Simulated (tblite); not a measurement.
# C2H8OSn (SMILES C[O][SnH2][CH3]) at GFN2-xTB

What is the solvation energy at fixed shape (ALPB, thf) of C2H8OSn at GFN2-xTB? 

The results are computed with tblite 0.8.0.

4 further runs of the same task are left out: 4 set aside as unsound or not needed.

**1. The molecule**

C2H8OSn has 12 atoms, charge 0, and is taken as a singlet. As SMILES, `C[O][SnH2][CH3]`. The shape comes from a force field and isn't a relaxed structure. This is one conformer, not always the lowest.

Bond lengths: C1–O2 1.383 Å, O2–Sn3 1.968 Å, Sn3–C4 2.143 Å, C1–H5 1.118 Å, C1–H6 1.188 Å, C1–H7 1.112 Å, Sn3–H8 1.729 Å, Sn3–H9 1.803 Å, C4–H10 1.071 Å, C4–H11 1.064 Å, C4–H12 1.154 Å. Some angles: C1–O2–Sn3 104.9°, O2–Sn3–C4 112.0°, O2–C1–H5 113.0°, O2–C1–H6 106.5°, O2–C1–H7 114.1°, O2–Sn3–H8 111.2°, O2–Sn3–H9 109.2°, C4–Sn3–H8 110.4°, C4–Sn3–H9 107.8°, Sn3–C4–H10 110.5°.

**2. Energy and one-electron properties at GFN2-xTB**

The input, run.py:

```python
# GFN2-xTB single point with population analysis
import json
import numpy as np
from tblite.interface import Calculator

symbols = ["C", "O", "Sn", "C", "H", "H", "H", "H", "H", "H", "H", "H"]
numbers = np.array([6, 8, 50, 6, 1, 1, 1, 1, 1, 1, 1, 1])
positions = np.array([  # bohr
    [-1.229267, 3.370327, -0.047054],
    [-2.267860, 1.545418, 1.510269],
    [0.355080, -1.076199, 1.793728],
    [0.944485, -3.017893, -1.711147],
    [-0.912927, 2.687002, -2.021062],
    [-2.777142, 4.980751, -0.262672],
    [0.450700, 4.336166, 0.765150],
    [-0.355457, -3.203464, 4.168736],
    [3.302674, 0.381725, 2.686246],
    [2.247073, -4.547815, -1.463026],
    [1.388571, -1.688092, -3.151118],
    [-1.000421, -3.872049, -2.203988],
])

calc = Calculator("GFN2-xTB", numbers, positions, charge=0, uhf=0)
calc.add("bond-orders")
calc.add("molecular-multipoles")
result = calc.singlepoint()

thr = 0.2
print(f"Energy: {result.get('energy') * 627.5095:.8f} kcal/mol")
eps = np.atleast_2d(result.get("orbital-energies")) * 27.211386
occ = np.atleast_2d(result.get("orbital-occupations"))
filled = occ.sum(axis=0) if eps.shape[0] == 1 else occ[0]
homo = np.nonzero(filled > 0.5)[0].max()
print(f"HOMO {eps[0, homo]:.4f} eV")
if homo + 1 < eps.shape[1]:
    print(f"LUMO {eps[0, homo + 1]:.4f} eV, gap {eps[0, homo + 1] - eps[0, homo]:.4f} eV")
mu = result.get("dipole") * 2.541746
print(f"|mu|: {np.linalg.norm(mu):.4f} D, components " + " ".join(f"{c:.4f}" for c in mu))
q = result.get("charges")
print("atom     charge    atomic energy/Eh")
for i, (s, e) in enumerate(zip(symbols, result.get("energies"))):
    print(f"{s:<2}{i + 1:<3} {q[i]:9.4f} {e:14.6f}")
bo = result.get("bond-orders")
bo = bo[..., 0] if bo.ndim == 3 else bo
print("Wiberg-Mayer bond orders above {}:".format(thr))
for i in range(len(symbols)):
    for k in range(i):
        if bo[i, k] > thr:
            print(f"  {symbols[k]}{k + 1}-{symbols[i]}{i + 1}  {bo[i, k]:.3f}")
print("traceless quadrupole (xx xy yy xz yz zz, e bohr^2):", np.round(result.get("quadrupole"), 4))
out = {k: np.asarray(result.get(k)).tolist() for k in ("energy", "gradient", "charges", "dipole", "orbital-energies", "orbital-occupations", "bond-orders", "energies", "quadrupole")}
out.update(symbols=symbols, positions=(positions * 0.529177210903).tolist())
json.dump(out, open("results.json", "w"))
```

Started as:

```bash
$ python run.py
```

What it wrote:

```text
------------------------------------------------------------
  cycle        total energy    energy error   density error
------------------------------------------------------------
      1     -14.28651839162  -1.4391989E+01   4.0146685E-01
      2     -14.30600074822  -1.9482357E-02   1.9911812E-01
      3     -14.37821670029  -7.2215952E-02   2.1800845E-01
      4     -14.45092804424  -7.2711344E-02   7.1426452E-02
      5     -14.45660404956  -5.6760053E-03   1.2171768E-02
      6     -14.45690830295  -3.0425339E-04   7.0512396E-03
      7     -14.45699190190  -8.3598945E-05   3.1361381E-03
      8     -14.45699682566  -4.9237624E-06   2.1328757E-03
      9     -14.45700272586  -5.9002000E-06   5.6604095E-04
     10     -14.45700290293  -1.7706972E-07   3.5181712E-04
     11     -14.45700296330  -6.0366817E-08   7.7473475E-05
     12     -14.45700296809  -4.7913602E-09   2.1188620E-05
     13     -14.45700296862  -5.3725380E-10   1.0171174E-05
------------------------------------------------------------

 total:                                   0.004 sec
Energy: -9071.90670434 kcal/mol
HOMO -11.2408 eV
LUMO -6.2704 eV, gap 4.9704 eV
|mu|: 2.8531 D, components 1.1765 -0.7018 -2.5027
atom     charge    atomic energy/Eh
C 1      0.0763      -2.175714
O 2     -0.3640      -4.079764
Sn3      0.2488      -2.227694
C 4     -0.1387      -2.128869
H 5      0.0079      -0.496665
H 6      0.0173      -0.488496
H 7      0.0160      -0.495377
H 8     -0.0076      -0.447208
H 9     -0.0386      -0.458806
H 10     0.0617      -0.488449
H 11     0.0654      -0.486178
H 12     0.0556      -0.483781
Wiberg-Mayer bond orders above 0.2:
  C1-O2  1.036
  O2-Sn3  0.820
  Sn3-C4  0.714
  C1-H5  0.981
  C1-H6  0.966
  C1-H7  0.982
  Sn3-H8  0.681
  Sn3-H9  0.690
  C4-H10  0.980
  C4-H11  0.972
  C4-H12  0.962
traceless quadrupole (xx xy yy xz yz zz, e bohr^2): [-3.1357  2.4861  4.65    2.4335  0.9472 -1.5143]
```

Run time: 0.14 s. Hardware: 1 thread of Arm Neoverse V1, shared host.

Atomic charges (e):

```tsv
atom	Mulliken
C1	+0.076
O2	-0.364
Sn3	+0.249
C4	-0.139
H5	+0.008
H6	+0.017
H7	+0.016
H8	-0.008
H9	-0.039
H10	+0.062
H11	+0.065
H12	+0.056
```

**3. The charge distribution at GFN2-xTB (ALPB thf)**

The input, xtb_job.py:

```python
import json
import numpy as np
from tblite.interface import Calculator

symbols = ["C", "O", "Sn", "C", "H", "H", "H", "H", "H", "H", "H", "H"]
numbers = np.array([6, 8, 50, 6, 1, 1, 1, 1, 1, 1, 1, 1])
positions = np.array([
    [-0.650500, 1.783500, -0.024900],
    [-1.200100, 0.817800, 0.799200],
    [0.187900, -0.569500, 0.949200],
    [0.499800, -1.597000, -0.905500],
    [-0.483100, 1.421900, -1.069500],
    [-1.469600, 2.635700, -0.139000],
    [0.238500, 2.294600, 0.404900],
    [-0.188100, -1.695200, 2.206000],
    [1.747700, 0.202000, 1.421500],
    [1.189100, -2.406600, -0.774200],
    [0.734800, -0.893300, -1.667500],
    [-0.529400, -2.049000, -1.166300],
]) / 0.529177210903

tb = Calculator("GFN2-xTB", numbers, positions, charge=0, uhf=0)
tb.add("alpb-solvation", "thf")
tb.add("bond-orders")
tb.add("molecular-multipoles")
res = tb.singlepoint()

thr = 0.3
print(f"Total energy: {res.get('energy') * 2625.4996:.8f} kJ/mol")
eps = np.atleast_2d(res.get("orbital-energies")) * 27.211386
occ = np.atleast_2d(res.get("orbital-occupations"))
filled = occ.sum(axis=0) if eps.shape[0] == 1 else occ[0]
homo = np.nonzero(filled > 0.5)[0].max()
print("  MO   occupation   energy/eV")
for i in range(max(0, homo - 4), min(eps.shape[1], homo + 5)):
    print(f"{i + 1:4d} {filled[i]:10.4f} {eps[0, i]:12.4f}")
mu = res.get("dipole") * 2.541746
print(f"Dipole moment: {np.linalg.norm(mu):.4f} D, components " + " ".join(f"{c:.4f}" for c in mu))
q = res.get("charges")
print("atom     charge    atomic energy/Eh")
for i, (s, e) in enumerate(zip(symbols, res.get("energies"))):
    print(f"{s:<2}{i + 1:<3} {q[i]:9.4f} {e:14.6f}")
bo = res.get("bond-orders")
bo = bo[..., 0] if bo.ndim == 3 else bo
print("Wiberg-Mayer bond orders above {}:".format(thr))
for i in range(len(symbols)):
    for k in range(i):
        if bo[i, k] > thr:
            print(f"  {symbols[k]}{k + 1}-{symbols[i]}{i + 1}  {bo[i, k]:.3f}")
print("traceless quadrupole (xx xy yy xz yz zz, e bohr^2):", np.round(res.get("quadrupole"), 4))
out = {k: np.asarray(res.get(k)).tolist() for k in ("energy", "gradient", "charges", "dipole", "orbital-energies", "orbital-occupations", "bond-orders", "energies", "quadrupole")}
out.update(symbols=symbols, positions=(positions * 0.529177210903).tolist())
json.dump(out, open("results.json", "w"))
```

Started as:

```bash
$ python xtb_job.py
```

What it wrote:

```text
------------------------------------------------------------
  cycle        total energy    energy error   density error
------------------------------------------------------------
      1     -14.30512467270  -1.4403954E+01   4.0146691E-01
      2     -14.31940482399  -1.4280151E-02   2.2849344E-01
      3     -14.40358812332  -8.4183299E-02   2.0359989E-01
      4     -14.46561965453  -6.2031531E-02   4.6839789E-02
      5     -14.46522207060   3.9758393E-04   3.4573972E-02
      6     -14.46657066116  -1.3485906E-03   2.3615673E-02
      7     -14.46652213200   4.8529162E-05   2.0720153E-02
      8     -14.46699889272  -4.7676072E-04   2.8224966E-03
      9     -14.46700364316  -4.7504415E-06   1.1964455E-03
     10     -14.46700383735  -1.9419032E-07   2.2974100E-04
     11     -14.46700389296  -5.5613675E-08   8.1709350E-05
     12     -14.46700389661  -3.6500190E-09   4.7757097E-05
     13     -14.46700390002  -3.4060079E-09   1.2391200E-05
------------------------------------------------------------

 total:                                   0.004 sec
Total energy: -37983.11295269 kJ/mol
  MO   occupation   energy/eV
   9     2.0000     -13.1782
  10     2.0000     -11.9688
  11     2.0000     -11.8733
  12     2.0000     -11.6485
  13     2.0000     -11.3353
  14     0.0000      -6.3114
  15     0.0000      -3.8851
  16     0.0000      -3.0754
  17     0.0000      -2.9171
Dipole moment: 3.3107 D, components 1.3223 -1.1134 -2.8236
atom     charge    atomic energy/Eh
C 1      0.0798      -2.175208
O 2     -0.4008      -4.099395
Sn3      0.2519      -2.228726
C 4     -0.1573      -2.134737
H 5      0.0096      -0.496224
H 6      0.0076      -0.493062
H 7      0.0128      -0.497260
H 8     -0.0117      -0.449354
H 9     -0.0511      -0.464175
H 10     0.0920      -0.476673
H 11     0.0882      -0.477260
H 12     0.0792      -0.474930
Wiberg-Mayer bond orders above 0.3:
  C1-O2  1.037
  O2-Sn3  0.791
  Sn3-C4  0.737
  C1-H5  0.983
  C1-H6  0.968
  C1-H7  0.985
  Sn3-H8  0.682
  Sn3-H9  0.692
  C4-H10  0.969
  C4-H11  0.961
  C4-H12  0.951
traceless quadrupole (xx xy yy xz yz zz, e bohr^2): [-3.4495  2.6383  4.944   2.099   1.9186 -1.4945]
```

It took 0.14 s on 1 thread of Arm Neoverse V1, shared host.

Atomic charges (e):

```tsv
atom	Mulliken
C1	+0.080
O2	-0.401
Sn3	+0.252
C4	-0.157
H5	+0.010
H6	+0.008
H7	+0.013
H8	-0.012
H9	-0.051
H10	+0.092
H11	+0.088
H12	+0.079
```

**4. Outcome**

Level: GFN2-xTB.

| quantity | value |
| --- | --- |
| gas phase: total energy | -14.45700 Eh |
| gas phase: dipole moment | 2.85 D |
| gas phase: HOMO energy | -11.24 eV |
| gas phase: LUMO energy | -6.27 eV |
| gas phase: HOMO–LUMO gap | 4.97 eV |
| gas phase: largest force on an atom | 3.088 eV/Å |
| ALPB, thf: total energy | -14.46700 Eh |
| ALPB, thf: dipole moment | 3.31 D |
| ALPB, thf: HOMO energy | -11.34 eV |
| ALPB, thf: LUMO energy | -6.31 eV |
| ALPB, thf: HOMO–LUMO gap | 5.02 eV |
| ALPB, thf: largest force on an atom | 3.072 eV/Å |
| energy change from gas to solvent at fixed shape | -0.272 eV |

What this shows: The solvent model (ALPB, thf) lowers the energy by 0.27 eV (−26.3 kJ/mol) at the same shape. The largest force (ALPB, thf) is 3.07 eV/Å: the shape isn't a stationary point for this species at this level. The largest force (gas phase) is 3.09 eV/Å: the shape isn't a stationary point for this species at this level.
